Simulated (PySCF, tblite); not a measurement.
# C7H6AlBrO: geometry, infrared bands and NMR shifts

Wanted: the infrared bands and NMR shifts of C7H6AlBrO (`[Br][AlH][CH2]C#Cc1ccco1`), by calculation.

Programs: tblite 0.8.0 and PySCF 2.14.0, with density-fitted response routines of our own. Each step states its level of theory. These are calculated values for one molecule in the gas phase, unless marked as measured. Atoms count from 0, in the outputs and in this text.

### Step 1. The starting structure

16 atoms, charge 0, multiplicity 1; geometry from: force field or distance geometry start.

Bonds of the start (Å): Br0–Al1 2.41, Al1–C2 1.96, C2–C3 1.48, C3–C4 1.21, C4–C5 1.45, C5–C6 1.37, C6–C7 1.37, C7–C8 1.37, C8–O9 1.30, O9–C5 1.31, Al1–H10 1.61, C2–H11 1.12, C2–H12 1.10, C6–H13 1.07, C7–H14 1.09, C8–H15 1.09.

### Step 2. Geometry optimisation with GFN2-xTB

The job: settings as JSON, then the geometry in Å.

```
{"job": {"kind": "relax", "xc": "GFN2-xTB", "basis": "xTB"}, "charge": 0, "multiplicity": 1}
Br     5.895000    -0.734500     1.156600
Al     3.694200     0.075000     0.604700
C      2.535900    -1.150200    -0.397500
C      1.143100    -0.701700    -0.200000
C     -0.002500    -0.366700    -0.021400
C     -1.379900     0.024200     0.174700
C     -1.892200     1.196800     0.652100
C     -3.256200     1.031200     0.647700
C     -3.528300    -0.223600     0.165900
O     -2.380000    -0.779800    -0.094700
H      3.642500     1.628800     0.190400
H      2.735900    -0.961200    -1.487900
H      2.641900    -2.206300    -0.113600
H     -1.304400     2.036700     0.961500
H     -4.016400     1.754000     0.956500
H     -4.536200    -0.614000     0.061000
```

Run with:

```sh
> OMP_NUM_THREADS=1 python probes_run.py task.json out
```

This one command runs all jobs of the session in turn.

The program printed:

```text
step      E/eV     max force
  0    -740.78330    3.685
  1    -741.09911    2.333
  2    -741.18391    3.998
  3    -741.32816    0.965
  4    -741.39079    0.914
  5    -741.43166    0.770
  6    -741.46973    0.405
  7    -741.48225    0.405
  8    -741.49370    0.268
  9    -741.50113    0.297
 10    -741.50760    0.288
 11    -741.51190    0.251
 12    -741.51593    0.231
 13    -741.52098    0.236
 14    -741.52688    0.245
 15    -741.53304    0.242
 16    -741.53824    0.164
 17    -741.54139    0.118
 18    -741.54348    0.109
 19    -741.54509    0.100
 20    -741.54612    0.095
 21    -741.54690    0.075
 22    -741.54764    0.089
 23    -741.54850    0.085
 24    -741.54952    0.107
 25    -741.55049    0.105
 26    -741.55119    0.077
 27    -741.55178    0.069
 28    -741.55249    0.090
 29    -741.55342    0.117
 30    -741.55444    0.108
 31    -741.55532    0.067
 32    -741.55601    0.076
 33    -741.55663    0.082
 34    -741.55734    0.091
 35    -741.55812    0.074
 36    -741.55884    0.087
 37    -741.55945    0.084
 38    -741.55994    0.053
 39    -741.56036    0.055
 40    -741.56076    0.051
 41    -741.56121    0.073
 42    -741.56179    0.086
 43    -741.56260    0.101
 44    -741.56355    0.104
 45    -741.56438    0.077
 46    -741.56502    0.063
 47    -741.56565    0.079
 48    -741.56667    0.108
 49    -741.56859    0.167
 50    -741.57138    0.179
 51    -741.57411    0.111
 52    -741.57616    0.098
 53    -741.57726    0.085
 54    -741.57814    0.081
 55    -741.57862    0.088
 56    -741.57972    0.069
 57    -741.58022    0.054
 58    -741.58084    0.059
 59    -741.58126    0.063
 60    -741.58234    0.107
 61    -741.58379    0.117
 62    -741.58491    0.085
 63    -741.58605    0.077
 64    -741.58705    0.077
 65    -741.58782    0.098
 66    -741.58843    0.096
 67    -741.58913    0.078
 68    -741.59015    0.052
 69    -741.59072    0.049
 70    -741.59163    0.058
 71    -741.59231    0.062
 72    -741.59306    0.080
 73    -741.59406    0.095
 74    -741.59568    0.106
 75    -741.59786    0.131
 76    -741.59948    0.164
 77    -741.60235    0.119
 78    -741.60378    0.074
 79    -741.60444    0.059
 80    -741.60492    0.054
 81    -741.60571    0.055
 82    -741.60665    0.072
 83    -741.60728    0.063
 84    -741.60763    0.047
 85    -741.60790    0.031
 86    -741.60810    0.024
 87    -741.60822    0.024
 88    -741.60829    0.022
 89    -741.60834    0.014
 90    -741.60840    0.017
 91    -741.60844    0.014
 92    -741.60847    0.010
 93    -741.60849    0.012
 94    -741.60851    0.014
 95    -741.60855    0.019
 96    -741.60861    0.019
 97    -741.60866    0.019
 98    -741.60870    0.016
 99    -741.60873    0.018
100    -741.60876    0.018
101    -741.60879    0.015
102    -741.60882    0.010
103    -741.60885    0.010
104    -741.60887    0.013
105    -741.60889    0.014
106    -741.60892    0.033
107    -741.60895    0.016
108    -741.60901    0.035
109    -741.60908    0.038
110    -741.60912    0.023
111    -741.60916    0.015
112    -741.60918    0.020
113    -741.60921    0.020
114    -741.60924    0.014
115    -741.60926    0.009
```

Relaxation path: (not every step is listed)

```
step  energy from step 0 (eV)  largest force (eV/Å)
   0                   0.0000                3.6848
   1                  -0.3158                2.3328
   2                  -0.4006                3.9984
   3                  -0.5449                0.9649
   4                  -0.6075                0.9136
   5                  -0.6484                0.7696
   6                  -0.6864                0.4048
   7                  -0.6989                0.4050
   8                  -0.7104                0.2683
  18                  -0.7602                0.1087
  28                  -0.7692                0.0904
  38                  -0.7766                0.0534
  48                  -0.7834                0.1080
  58                  -0.7975                0.0586
  68                  -0.8068                0.0516
  78                  -0.8205                0.0740
  88                  -0.8250                0.0216
  98                  -0.8254                0.0160
 108                  -0.8257                0.0352
 110                  -0.8258                0.0231
 111                  -0.8259                0.0146
 112                  -0.8259                0.0195
 113                  -0.8259                0.0199
 114                  -0.8259                0.0139
 115                  -0.8260                0.0087
```

Distances of close pairs at the start and the end, largest changes first:

```
   bond  before (Å)  after (Å)  change (Å)
Br0–Al1       2.409      2.255      -0.154
Al1–H10       1.609      1.530      -0.079
  C5–O9       1.311      1.356      +0.044
 Al1–C2       1.961      2.004      +0.042
  C4–C5       1.445      1.404      -0.041
  C8–O9       1.302      1.340      +0.038
  C6–C7       1.374      1.412      +0.038
  C2–C3       1.476      1.445      -0.031
```

The next job starts from the end point, and lists it.

### Step 3. Vibrational analysis with GFN2-xTB

The job: settings as JSON, then the geometry in Å.

```
{"job": {"kind": "ir", "xc": "GFN2-xTB", "basis": "xTB"}, "charge": 0, "multiplicity": 1}
Br     5.707860     0.277463     0.681384
Al     3.470689     0.067771     0.491434
C      2.504343    -1.371655    -0.512890
C      1.157285    -0.898952    -0.287785
C      0.073383    -0.419606    -0.048871
C     -1.237055     0.037251     0.164439
C     -1.684865     1.247543     0.632722
C     -3.094289     1.163700     0.645122
C     -3.400907    -0.082408     0.188250
O     -2.290166    -0.772435    -0.105884
H      2.661109     1.149069     1.209842
H      2.710578    -1.425130    -1.591220
H      2.613324    -2.391418    -0.118357
H     -1.077181     2.079650     0.923900
H     -3.782153     1.924276     0.953734
H     -4.339554    -0.576176     0.030253
```

The program printed:

```text
mode    cm-1     km/mol
  1      -9.5      0.81
  2      28.8      0.80
  3      36.3      1.23
  4      80.4      1.38
  5     103.5      3.16
  6     106.3     11.74
  7     244.9      1.24
  8     288.5     11.62
  9     369.7     17.74
 10     377.5      0.40
 11     439.3      4.62
 12     441.8     24.58
 13     490.3      2.34
 14     549.9     97.35
 15     583.8      3.70
 16     616.2    208.03
 17     635.6     13.85
 18     640.9    224.33
 19     765.9     10.84
 20     816.5      7.52
 21     845.5      1.49
 22     858.8      1.83
 23     892.3     28.63
 24    1019.4     30.98
 25    1032.9      0.01
 26    1048.2     13.61
 27    1056.1     46.19
 28    1111.0     36.32
 29    1137.5      5.15
 30    1215.1      6.09
 31    1272.3     42.32
 32    1370.4     10.66
 33    1395.6     10.31
 34    1470.3     26.38
 35    1565.9      1.68
 36    1857.9    163.60
 37    2315.3     43.77
 38    2858.2      6.90
 39    2880.7     28.92
 40    3165.2      4.03
 41    3180.8     26.33
 42    3190.4     16.73
```

The strongest bands and the atoms that carry them (share of the mass-weighted mode):

```
cm⁻¹  km/mol                                  atoms
 550    97.3  H12 23 %, H11 23 %, H10 23 %, C2 18 %
 616   208.0                      H10 80 %, C2 14 %
 641   224.3                      Al1 46 %, C2 29 %
1056    46.2            H12 30 %, C2 28 %, H11 27 %
1111    36.3   H13 29 %, O9 18 %, C8 17 %, H14 11 %
1272    42.3              C5 38 %, C6 20 %, C3 10 %
1858   163.6                               H10 96 %
2315    43.8                       C4 50 %, C3 48 %
```

### Step 4. NMR shieldings: PBE0/pcSseg-1

Settings changed since step 3:

```diff
@@ -1,2 +1,2 @@
-{"job": {"kind": "ir", "xc": "GFN2-xTB", "basis": "xTB"}, "charge": 0, "multiplicity": 1}
+{"job": {"kind": "nmr", "xc": "PBE0", "basis": "pcSseg-1"}, "charge": 0, "multiplicity": 1}
 Br     5.707860     0.277463     0.681384
```

With the program's defaults for keys left out, this is: GIAO PBE0/pcSseg-1 NMR shielding, non-relativistic, gas phase.

The program printed:

```text
coarse grid: 69960 points
cycle   1  E = -3160.9298567154  dE =  5.444e-01  |g| = 8.471e-01  |ddm| = 4.331e+00
cycle   2  E = -3160.9292687579  dE =  5.880e-04  |g| = 6.487e-01  |ddm| = 1.234e+00
cycle   3  E = -3160.9984009561  dE = -6.913e-02  |g| = 2.181e-01  |ddm| = 7.305e-01
cycle   4  E = -3161.0061538438  dE = -7.753e-03  |g| = 5.961e-02  |ddm| = 1.560e-01
cycle   5  E = -3161.0067375876  dE = -5.837e-04  |g| = 1.982e-02  |ddm| = 6.101e-02
cycle   6  E = -3161.0068192826  dE = -8.169e-05  |g| = 6.109e-03  |ddm| = 2.135e-02
cycle   7  E = -3161.0068284633  dE = -9.181e-06  |g| = 1.786e-03  |ddm| = 7.052e-03
final grid: 146864 points
cycle   8  E = -3161.0068364669  dE =  2.744e-06  |g| = 3.784e-03  |ddm| = 4.677e-03
cycle   9  E = -3161.0068215010  dE =  1.497e-05  |g| = 8.608e-03  |ddm| = 9.771e-03
cycle  10  E = -3161.0068399632  dE = -1.846e-05  |g| = 4.000e-04  |ddm| = 6.941e-03
cycle  11  E = -3161.0068399986  dE = -3.547e-08  |g| = 5.246e-05  |ddm| = 4.198e-04
cycle  12  E = -3161.0068399992  dE = -5.411e-10  |g| = 1.122e-05  |ddm| = 5.660e-05
converged SCF energy = -3161.0068399992

GIAO shielding tensors (ppm)
atom      isotropic    diamagn.    paramagn.     s11        s22        s33       span
  0 Br    2456.594    3123.455    -666.861   2037.517   2575.866   2756.399    718.882
  1 Al     324.447     793.101    -468.655    278.748    343.076    351.516     72.768
  2 C      179.913     259.456     -79.543    172.740    176.361    190.636     17.896
  3 C       84.345     264.878    -180.533     -1.504     40.941    213.597    215.101
  4 C      107.198     247.566    -140.367     18.188     31.537    271.869    253.681
  5 C       44.058     259.473    -215.415    -26.322     54.145    104.350    130.671
  6 C       61.670     253.584    -191.915    -29.752     57.996    156.764    186.516
  7 C       68.981     259.873    -190.892    -15.796     61.841    160.899    176.695
  8 C       38.964     249.573    -210.608    -36.125     44.045    108.973    145.098
  9 O       19.766     397.213    -377.447   -127.838    -53.633    240.770    368.607
 10 H       26.271      29.018      -2.747     21.565     25.868     31.381      9.816
 11 H       29.452      29.745      -0.294     24.132     28.336     35.887     11.755
 12 H       29.450      29.180       0.270     24.058     28.406     35.885     11.827
 13 H       24.777      33.858      -9.081     22.433     24.206     27.692      5.259
 14 H       25.084      30.684      -5.601     23.167     25.639     26.444      3.277
 15 H       24.281      28.769      -4.488     21.259     25.057     26.528      5.269
```

Run time: 80 s. Hardware: 1 thread of Arm Neoverse V1, shared host; peak memory 1.1 GiB.

Shifts follow as δ = σ(reference) − σ, with reference shieldings (ppm) from runs at the same level and on the same kind of geometry: 1H TMS 31.72, 13C TMS 186.9, 17O H2O 336.1, 27Al AlH4- 490.0, 79Br HBr 2622. The references are single molecules in the gas phase, so shifts against H2O, NH3, PH3, H3PO4 or CFCl3 are not on the usual liquid scales and can be off by tens of ppm. Shifts against hydride references such as AlH4− lie on their own scale. Atoms listed in one row are averaged.

```
   atoms                                          environment  σ (ppm)  δ (ppm)
      C8                  aromatic CH next to the ring oxygen     39.0    148.0
      C5  substituted aromatic carbon next to the ring oxygen     44.1    142.9
      C6                                          aromatic CH     61.7    125.3
      C7                                          aromatic CH     69.0    117.9
      C3                                        alkyne carbon     84.3    102.6
      C4                                        alkyne carbon    107.2     79.7
      C2                     propargylic sp3 CH2 bonded to Al    179.9      7.0
     H15   hydrogen on an aromatic CH next to the ring oxygen    24.28     7.44
     H13                           hydrogen on an aromatic CH    24.78     6.94
     H14                           hydrogen on an aromatic CH    25.08     6.63
     H10             hydrogen on an aluminium bonded to C, Br    26.27     5.45
H11, H12       hydrogen on a propargylic sp3 CH2 bonded to Al    29.45     2.27
     Br0                                 bromine bonded to Al     2457      165
     Al1                         aluminium bonded to C, Br, H    324.4    165.5
      O9                                 aromatic ring oxygen     19.8    316.3
```

Charges from the same density, by scheme (e):

```
atoms  Mulliken    IAO  Hirshfeld  ESP fit
  Br0     -0.38  -0.29      -0.18    -0.29
  Al1      0.93   0.86       0.51     0.79
   C2     -0.57  -0.62      -0.19    -0.67
   C3     -0.13  -0.04      -0.05     0.49
   C4      0.17  -0.09      -0.08    -0.78
   C5      0.04   0.14       0.05     0.66
   C6     -0.14  -0.20      -0.08    -0.28
   C7     -0.15  -0.22      -0.09    -0.39
   C8      0.15   0.01       0.01    -0.02
   O9     -0.36  -0.22      -0.06    -0.23
```

Mayer bond orders: Br0–Al1 1.00, Al1–C2 0.80, C2–C3 1.13, C3–C4 2.17, C4–C5 1.07, C5–C6 1.50, C6–C7 1.29, C7–C8 1.59, C8–O9 1.11, O9–C5 1.04.

Ring of atoms C5, C6, C7, C8, O9: NICS(0) -12.2, NICS(1) -10.3, NICS(1)zz -25.8 ppm (means of both faces).

The fields below are evaluated on a grid from the run's orbitals.

Frontier orbitals at PBE0/pcSseg-1, with the share of their density that lies nearest to each atom:

```
orbital  energy (eV)                                                     lies on
   HOMO        -6.27  C3, C5, C8 about 20 % each; C6 12 %; C4, C7 about 8 % each
   LUMO        -1.59                                Al1 56 %; H10 17 %; Br0 11 %
```

ELF in a plane through or near 13 of the atoms.

Values, 10 rows by 14 columns:
```
0.00 0.00 0.00 0.00 0.00 0.00 0.00 0.00 0.00 0.00 0.00 0.00 0.00 0.00
0.00 0.02 0.37 0.11 0.01 0.40 0.00 0.00 0.02 0.00 0.00 0.00 0.00 0.00
0.00 0.31 0.85 0.53 0.44 1.00 0.13 0.08 0.98 0.02 0.17 0.01 0.00 0.00
0.00 0.64 0.65 0.79 0.14 1.00 0.02 0.04 0.96 0.44 0.99 0.91 0.00 0.00
0.00 0.59 0.53 0.72 0.39 0.25 0.42 0.12 0.76 0.73 0.81 0.32 0.00 0.00
0.00 0.15 0.49 0.17 0.92 0.62 0.86 0.77 0.23 0.43 0.51 0.02 0.00 0.00
0.00 0.00 0.00 0.05 0.65 0.73 0.80 0.59 0.68 0.82 0.99 0.91 0.00 0.00
0.00 0.00 0.00 0.01 0.68 0.27 0.34 0.09 0.62 0.25 0.85 0.58 0.00 0.00
0.00 0.00 0.00 0.00 0.05 0.02 0.01 0.00 0.02 0.01 0.00 0.00 0.00 0.00
0.00 0.00 0.00 0.00 0.00 0.00 0.00 0.00 0.00 0.00 0.00 0.00 0.00 0.00
```
The map spans 16.3 Å across and 9.1 Å up, centred on the molecule. Atoms in the plane (x, y in Å): Br0 (-5.5, 1.5), Al1 (-3.4, 0.8), C2 (-2.7, -1.1), C3 (-1.3, -0.8), C4 (-0.2, -0.5), C5 (1.2, -0.2), C6 (1.9, 1.0), C7 (3.3, 0.7), C8 (3.3, -0.7), O9 (2.1, -1.2), H10 (-2.4, 1.9), H14 (4.1, 1.3), H15 (4.2, -1.4).

log10 of the density (e/Å³) in the same plane.

Ten even steps from ' ' (-4.0) to '@' (2.0):
```
                                                        
      ................                                  
    ::--------::::::::::..    ..::....                  
  ..--========----====--::....------::......            
  ::--++++++======++++==::..::======------::..          
..--==++****++==++****==--::--++++++========--..        
..--++**@@%%**++++****==------++****++++**++==::        
..--==**@@##****%%**++==----==++**##******++==::        
..--==++******##@@**++====++++++**####%%**++--::        
  ::==++++++++++##++++++++******##****##**==--..        
  ..----======++********##%%####%%****##**==--..        
    ..::----==++**##**%%####****######@@**++--::        
      ..::::--++**%%**********++**@@##**##**==::        
          ..--==********++++====**##******++==::        
          ..::==++++++======----++++========--..        
            ::--====--------::::--==--------::          
            ..::----::::::::....::::::......            
              ..........                                
                                                        
                                                        
```
The map spans 16.3 Å across and 9.1 Å up, centred on the molecule. Atoms in the plane (x, y in Å): Br0 (-5.5, 1.5), Al1 (-3.4, 0.8), C2 (-2.7, -1.1), C3 (-1.3, -0.8), C4 (-0.2, -0.5), C5 (1.2, -0.2), C6 (1.9, 1.0), C7 (3.3, 0.7), C8 (3.3, -0.7), O9 (2.1, -1.2), H10 (-2.4, 1.9), H14 (4.1, 1.3), H15 (4.2, -1.4).

On the surface of density 0.002 e/bohr³ the electrostatic potential runs from -0.95 V near O9 to 2.80 V near Al1.

### Step 5. Outcome

| quantity | value |
| --- | --- |
| strongest single infrared mode (GFN2-xTB) | 641 cm⁻¹, 224 km/mol |
| zero-point energy (GFN2-xTB) | 63.4 kcal/mol |
| 13C shifts against TMS (PBE0/pcSseg-1) | 148.0, 142.9, 125.3, 117.9, 102.6, 79.7, 7.0 ppm |
| 1H shifts against TMS (PBE0/pcSseg-1, means over atoms taken as alike) | 7.44, 6.94, 6.63, 5.45, 2.27 ppm |
| 79Br shifts against HBr (PBE0/pcSseg-1) | 165 ppm |
| 27Al shifts against AlH4- (PBE0/pcSseg-1) | 165.5 ppm |
| 17O shifts against H2O (PBE0/pcSseg-1) | 316.3 ppm |
| surface potential, least and greatest | -0.95 V and 2.80 V |

**Reading.** Over 115 steps the energy fell by 0.826 eV; of the close pairs, Br0–Al1 changed most, 2.409 to 2.255 Å. The lowest mode is slightly imaginary (10i cm⁻¹), a soft motion within the noise of the Hessian, so the minimum is not strictly shown. The strongest single mode, at 641 cm⁻¹, moves mainly Al1 and C2. Unscaled tight-binding wavenumbers are off by several per cent, some by more. Its intensities can rank the bands wrongly. At PBE0/pcSseg-1: Shielding is most anisotropic at Br0 (span 719 ppm, paramagnetic term -667 ppm). NICS(1)zz of -26 ppm above the planar ring from C5 marks a diatropic (aromatic) ring current. At PBE0/pcSseg-1, counted by nearest atom on the grid, the HOMO lies on C3, C5, C8 about 20 % each; C6 12 %, the LUMO on Al1 56 %; H10 17 %. Spin-orbit coupling is left out, which matters for shieldings and couplings at and beside the heavy atoms.
